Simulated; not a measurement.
**An Al vacancy in chalcopyrite CuAlS2, 63 atoms, charge −3**

Aim: the barrier for an atom's jump, from a relaxed start and a climbing-image band; single points by other levels frame it (PBEsol and HSE06).

All numbers are computed with an electronic-structure code (PAW, plane waves).

**1. The starting cell**

63 atoms (16 Cu, 15 Al, 32 S); a = 10.509 Å, b = 10.509 Å, c = 10.460 Å, α = 90.00°, β = 90.00°, γ = 90.00°. All atoms were shaken off their sites by about 0.02 Å along each axis. Defect site 1: (0.500, 0.500, 0.500).

Plan of the steps: (2) PBEsol relaxation at the single k point (¼, ¼, ¼), on 1 × NVIDIA GB200 with 8 threads of Arm Neoverse-V2; (3) HSE06 single point at the single k point (¼, ¼, ¼), on 1 × NVIDIA GB200 with 8 threads of Arm Neoverse-V2; (4) PBEsol band at the single k point (¼, ¼, ¼), on 1 × NVIDIA GB200 with 8 threads of Arm Neoverse-V2; (5) HSE06 single point at the single k point (¼, ¼, ¼), on 1 × NVIDIA GB200 with 8 threads of Arm Neoverse-V2.

**2. Relaxing the atoms with PBEsol**

Contents of in.yaml:

```yaml
crystal:
  lattice:
    - [10.509416, -0.000016, -0.000020]
    - [-0.000016, 10.509416, -0.000020]
    - [-0.000020, -0.000020, 10.460495]
  atoms:
    - { symbol: Cu, position: [0.000258, 0.996870, 0.003242] }
    - { symbol: Cu, position: [0.001930, 0.498370, 0.998192] }
    - { symbol: Cu, position: [0.499341, 0.000895, 0.001871] }
    - { symbol: Cu, position: [0.499477, 0.500236, 0.001552] }
    - { symbol: Cu, position: [0.999017, 0.251935, 0.249995] }
    - { symbol: Cu, position: [0.000932, 0.751000, 0.249597] }
    - { symbol: Cu, position: [0.501598, 0.248763, 0.248750] }
    - { symbol: Cu, position: [0.498277, 0.746351, 0.247983] }
    - { symbol: Cu, position: [0.249385, 0.001954, 0.750908] }
    - { symbol: Cu, position: [0.247030, 0.499808, 0.747638] }
    - { symbol: Cu, position: [0.750759, 0.997821, 0.750050] }
    - { symbol: Cu, position: [0.748089, 0.500636, 0.747236] }
    - { symbol: Cu, position: [0.247343, 0.249698, 0.498845] }
    - { symbol: Cu, position: [0.251687, 0.748530, 0.499278] }
    - { symbol: Cu, position: [0.748434, 0.249248, 0.500736] }
    - { symbol: Cu, position: [0.748609, 0.748406, 0.499650] }
    - { symbol: Al, position: [0.002515, 0.999751, 0.503708] }
    - { symbol: Al, position: [0.002566, 0.496767, 0.497308] }
    - { symbol: Al, position: [0.500694, 0.999941, 0.496963] }
    - { symbol: Al, position: [0.249807, 0.000843, 0.248543] }
    - { symbol: Al, position: [0.247868, 0.498092, 0.249749] }
    - { symbol: Al, position: [0.747695, 0.999928, 0.249462] }
    - { symbol: Al, position: [0.749204, 0.499542, 0.252490] }
    - { symbol: Al, position: [0.250572, 0.246631, 0.997147] }
    - { symbol: Al, position: [0.254488, 0.747058, 0.001398] }
    - { symbol: Al, position: [0.750852, 0.250959, 0.000682] }
    - { symbol: Al, position: [0.749067, 0.747438, 0.002029] }
    - { symbol: Al, position: [0.001498, 0.247023, 0.750990] }
    - { symbol: Al, position: [0.999359, 0.751046, 0.746771] }
    - { symbol: Al, position: [0.500684, 0.251839, 0.752982] }
    - { symbol: Al, position: [0.503462, 0.748495, 0.750345] }
    - { symbol: S, position: [0.133232, 0.125340, 0.123806] }
    - { symbol: S, position: [0.125417, 0.624354, 0.124861] }
    - { symbol: S, position: [0.623328, 0.125342, 0.123155] }
    - { symbol: S, position: [0.629267, 0.624023, 0.124607] }
    - { symbol: S, position: [0.124731, 0.124820, 0.624210] }
    - { symbol: S, position: [0.121503, 0.621042, 0.626042] }
    - { symbol: S, position: [0.623981, 0.122597, 0.629631] }
    - { symbol: S, position: [0.624236, 0.624388, 0.621951] }
    - { symbol: S, position: [0.375783, 0.376263, 0.125298] }
    - { symbol: S, position: [0.374592, 0.875671, 0.126200] }
    - { symbol: S, position: [0.877113, 0.378284, 0.124110] }
    - { symbol: S, position: [0.873990, 0.874531, 0.124156] }
    - { symbol: S, position: [0.377426, 0.124617, 0.374338] }
    - { symbol: S, position: [0.375148, 0.625642, 0.378176] }
    - { symbol: S, position: [0.873034, 0.125684, 0.374818] }
    - { symbol: S, position: [0.875032, 0.623249, 0.377716] }
    - { symbol: S, position: [0.126062, 0.374203, 0.374924] }
    - { symbol: S, position: [0.126297, 0.877336, 0.374911] }
    - { symbol: S, position: [0.628057, 0.373380, 0.374534] }
    - { symbol: S, position: [0.622457, 0.873921, 0.371626] }
    - { symbol: S, position: [0.126894, 0.377945, 0.874345] }
    - { symbol: S, position: [0.123233, 0.877263, 0.876051] }
    - { symbol: S, position: [0.624878, 0.373427, 0.870471] }
    - { symbol: S, position: [0.629570, 0.874493, 0.874249] }
    - { symbol: S, position: [0.374403, 0.375179, 0.623601] }
    - { symbol: S, position: [0.376832, 0.874433, 0.624415] }
    - { symbol: S, position: [0.875515, 0.374899, 0.626738] }
    - { symbol: S, position: [0.875823, 0.876742, 0.624751] }
    - { symbol: S, position: [0.374133, 0.123771, 0.875100] }
    - { symbol: S, position: [0.375264, 0.627007, 0.874845] }
    - { symbol: S, position: [0.875914, 0.125925, 0.875978] }
    - { symbol: S, position: [0.874526, 0.622165, 0.874876] }
  symmetry: { detect: false }
kpoints:
  mp_grid: { grid: [1, 1, 1], shift: [0.25, 0.25, 0.25] }
hamiltonian:
  xc: pbesol
total_charge: -3
scf:
  occupations: { method: fermi_dirac, width: 0.01 }
relax:
  f_tol: 0.03
  max_steps: 80
  escape_saddle: false
  adjacent_minimum: "off"
output:
  forces: true
  eigenvalues: true
  populations: true
  charged_corrections: { epsilon: 7 }
```

On the command line:

```bash
$ dft run in.yaml --threads 8 --pin off --max-ram 118750MiB --runs-dir r --events-out ev --progress --plain --backend cuda --devices 0, --max-vram 170GiB
```

Only the run's report was kept, not its log:

| item | value |
| --- | --- |
| plane waves | 22639 |
| k points | 1 |
| bands | 335 |
| electrons | 544 |
| SCF iterations of the last step | 9 |
| free energy (eV) | -141631.8726 |
| E at zero smearing (eV) | -141631.8726 |
| Fermi energy (eV) | 8.582 |
| largest force (eV/Å) | 0.012 on atom 11 |
| monopole term (eV) | 2.503 |

Run time: 4.5 s. Hardware: 1 × NVIDIA GB200 with 8 threads of Arm Neoverse-V2, shared host; peak host memory 1.9 GiB.

Recorded steps of the relaxation:

| accepted step | energy change (eV) | largest force component (eV/Å) | SCF cycles |
| --- | --- | --- | --- |
| 1 | 0.000 | 1.402 | 10 |
| 2 | -0.744 | 0.631 | 7 |
| 3 | -0.939 | 0.143 | 7 |
| 4 | -0.940 | 0.125 | 9 |
| 5 | -0.963 | 0.055 | 9 |
| 6 | -0.967 | 0.009 | 9 |

Largest shifts, less the median shift:

| atom | shift (Å) | dx | dy | dz |
| --- | --- | --- | --- | --- |
| Al21 | 0.180 | 0.103 | 0.125 | 0.079 |
| Al30 | 0.156 | -0.097 | 0.041 | -0.115 |
| Al31 | 0.141 | 0.067 | -0.069 | -0.104 |
| S50 | 0.134 | -0.078 | 0.089 | 0.062 |
| Cu13 | 0.133 | 0.091 | 0.054 | 0.081 |
| S39 | 0.128 | -0.075 | -0.088 | -0.056 |
| Cu10 | 0.117 | 0.098 | -0.063 | 0.015 |
| S56 | 0.116 | 0.086 | 0.066 | -0.040 |

Distances from the vacant site:

| atom | before (Å) | after (Å) | own shift (Å) |
| --- | --- | --- | --- |
| S39 | 2.245 | 2.117 | 0.131 |
| S56 | 2.266 | 2.161 | 0.110 |
| S45 | 2.256 | 2.167 | 0.093 |
| S50 | 2.303 | 2.169 | 0.135 |
| Al31 | 3.699 | 3.577 | 0.140 |
| Al21 | 3.725 | 3.598 | 0.177 |
| Al30 | 3.715 | 3.611 | 0.156 |
| Al23 | 3.683 | 3.619 | 0.120 |

Top filled level 7.498 eV, lowest empty level 9.669 eV: 2.17 eV apart at the single k point (¼, ¼, ¼).

**3. Single point with HSE06**

Contents of in.yaml:

```yaml
crystal:
  lattice:
    - [10.509416, -0.000016, -0.000020]
    - [-0.000016, 10.509416, -0.000020]
    - [-0.000020, -0.000020, 10.460495]
  atoms:
    - { symbol: Cu, position: [0.000760, 0.000533, 0.000723] }
    - { symbol: Cu, position: [0.000529, 0.500573, 0.999962] }
    - { symbol: Cu, position: [0.500788, 0.999988, 0.001003] }
    - { symbol: Cu, position: [0.500487, 0.500416, 0.000599] }
    - { symbol: Cu, position: [0.001339, 0.251575, 0.251062] }
    - { symbol: Cu, position: [0.001456, 0.748438, 0.250541] }
    - { symbol: Cu, position: [0.507612, 0.254885, 0.253227] }
    - { symbol: Cu, position: [0.495356, 0.745320, 0.252534] }
    - { symbol: Cu, position: [0.252732, 0.000170, 0.750641] }
    - { symbol: Cu, position: [0.255999, 0.493529, 0.749370] }
    - { symbol: Cu, position: [0.749655, 0.998895, 0.750575] }
    - { symbol: Cu, position: [0.745107, 0.506173, 0.747990] }
    - { symbol: Cu, position: [0.255669, 0.254538, 0.506851] }
    - { symbol: Cu, position: [0.253395, 0.745864, 0.495584] }
    - { symbol: Cu, position: [0.747570, 0.255239, 0.495215] }
    - { symbol: Cu, position: [0.744183, 0.746064, 0.506494] }
    - { symbol: Al, position: [0.000009, 0.999535, 0.499761] }
    - { symbol: Al, position: [0.999757, 0.499709, 0.498769] }
    - { symbol: Al, position: [0.500130, 0.999639, 0.500153] }
    - { symbol: Al, position: [0.252014, 0.999551, 0.251419] }
    - { symbol: Al, position: [0.257338, 0.509647, 0.257538] }
    - { symbol: Al, position: [0.749484, 0.999458, 0.251003] }
    - { symbol: Al, position: [0.744456, 0.490027, 0.256596] }
    - { symbol: Al, position: [0.252021, 0.251712, 0.000662] }
    - { symbol: Al, position: [0.251445, 0.748525, 0.998507] }
    - { symbol: Al, position: [0.748798, 0.251039, 0.998729] }
    - { symbol: Al, position: [0.748392, 0.748070, 0.999585] }
    - { symbol: Al, position: [0.000709, 0.250622, 0.747857] }
    - { symbol: Al, position: [0.999692, 0.747999, 0.747594] }
    - { symbol: Al, position: [0.491089, 0.255401, 0.742210] }
    - { symbol: Al, position: [0.509520, 0.741603, 0.740707] }
    - { symbol: S, position: [0.127100, 0.124538, 0.125423] }
    - { symbol: S, position: [0.126631, 0.624135, 0.123102] }
    - { symbol: S, position: [0.627066, 0.123805, 0.124182] }
    - { symbol: S, position: [0.627840, 0.623385, 0.126238] }
    - { symbol: S, position: [0.124463, 0.123864, 0.624076] }
    - { symbol: S, position: [0.124983, 0.622977, 0.625524] }
    - { symbol: S, position: [0.623593, 0.124893, 0.625119] }
    - { symbol: S, position: [0.616800, 0.615701, 0.616910] }
    - { symbol: S, position: [0.373389, 0.375300, 0.127073] }
    - { symbol: S, position: [0.373744, 0.874719, 0.123986] }
    - { symbol: S, position: [0.874569, 0.374384, 0.122957] }
    - { symbol: S, position: [0.873661, 0.873905, 0.124720] }
    - { symbol: S, position: [0.375612, 0.125149, 0.374406] }
    - { symbol: S, position: [0.380887, 0.619438, 0.380813] }
    - { symbol: S, position: [0.875249, 0.123547, 0.375086] }
    - { symbol: S, position: [0.873669, 0.622926, 0.373921] }
    - { symbol: S, position: [0.126682, 0.376822, 0.374684] }
    - { symbol: S, position: [0.124843, 0.875821, 0.375095] }
    - { symbol: S, position: [0.620302, 0.381511, 0.380747] }
    - { symbol: S, position: [0.624245, 0.874570, 0.373658] }
    - { symbol: S, position: [0.124021, 0.373052, 0.875468] }
    - { symbol: S, position: [0.124278, 0.873013, 0.873641] }
    - { symbol: S, position: [0.623645, 0.371790, 0.873008] }
    - { symbol: S, position: [0.623536, 0.872448, 0.875250] }
    - { symbol: S, position: [0.382291, 0.381120, 0.620055] }
    - { symbol: S, position: [0.376878, 0.873376, 0.625029] }
    - { symbol: S, position: [0.875155, 0.374981, 0.625462] }
    - { symbol: S, position: [0.875525, 0.873851, 0.623418] }
    - { symbol: S, position: [0.375717, 0.125733, 0.876617] }
    - { symbol: S, position: [0.375896, 0.626848, 0.872927] }
    - { symbol: S, position: [0.875228, 0.125803, 0.873902] }
    - { symbol: S, position: [0.875181, 0.625669, 0.874622] }
  symmetry: { detect: false }
kpoints:
  mp_grid: { grid: [1, 1, 1], shift: [0.25, 0.25, 0.25] }
hamiltonian:
  xc: hse06
total_charge: -3
scf:
  occupations: { method: fermi_dirac, width: 0.01 }
output:
  forces: true
  eigenvalues: true
  populations: true
  charged_corrections: { epsilon: 7 }
  eigenstates: { kpoints: [[0.25, 0.25, 0.25]], e_range: [-6.0, 6.0], localisation: true }
```

On the command line:

```bash
$ dft run in.yaml --threads 8 --pin off --max-ram 118750MiB --runs-dir r --events-out ev --progress --plain --backend cuda --devices 0, --max-vram 170GiB
```

From the report of the run (the log itself wasn't saved):

| item | value |
| --- | --- |
| plane waves | 22639 |
| k points | 1 |
| bands | 335 |
| electrons | 544 |
| SCF iterations | 26 |
| outer exchange loops | 3 |
| free energy (eV) | -142970.9760 |
| E at zero smearing (eV) | -142970.9760 |
| Fermi energy (eV) | 8.467 |
| largest force (eV/Å) | 0.558 on atom 51 |
| monopole term (eV) | 2.503 |

Wall time 18 s (1 × NVIDIA GB200 with 8 threads of Arm Neoverse-V2, shared host); peak host memory 3.7 GiB.

Spacing of the frontier levels at the single k point (¼, ¼, ¼): 3.28 eV (6.827 to 10.110 eV).

The states next to the gap (eigenstates.tsv), from the top filled level:

| level (eV) | spin | filling | atoms sharing it | main element | its share | largest atom |
| --- | --- | --- | --- | --- | --- | --- |
| -0.34 | both | 2.00 | 14.9 | Cu | 0.49 | Cu12 (0.14) |
| -0.22 | both | 2.00 | 9.6 | S | 0.53 | S39 (0.26) |
| -0.03 | both | 2.00 | 14.5 | S | 0.58 | S45 (0.17) |
| 0.00 | both | 2.00 | 16.6 | S | 0.57 | S56 (0.13) |
| 3.28 | both | 0.00 | 52.5 | S | 0.39 | – |
| 3.29 | both | 0.00 | 51.6 | S | 0.38 | – |
| 3.32 | both | 0.00 | 53.9 | S | 0.39 | – |
| 3.57 | both | 0.00 | 56.2 | S | 0.49 | – |


(Part 1 of 3 ends here.)
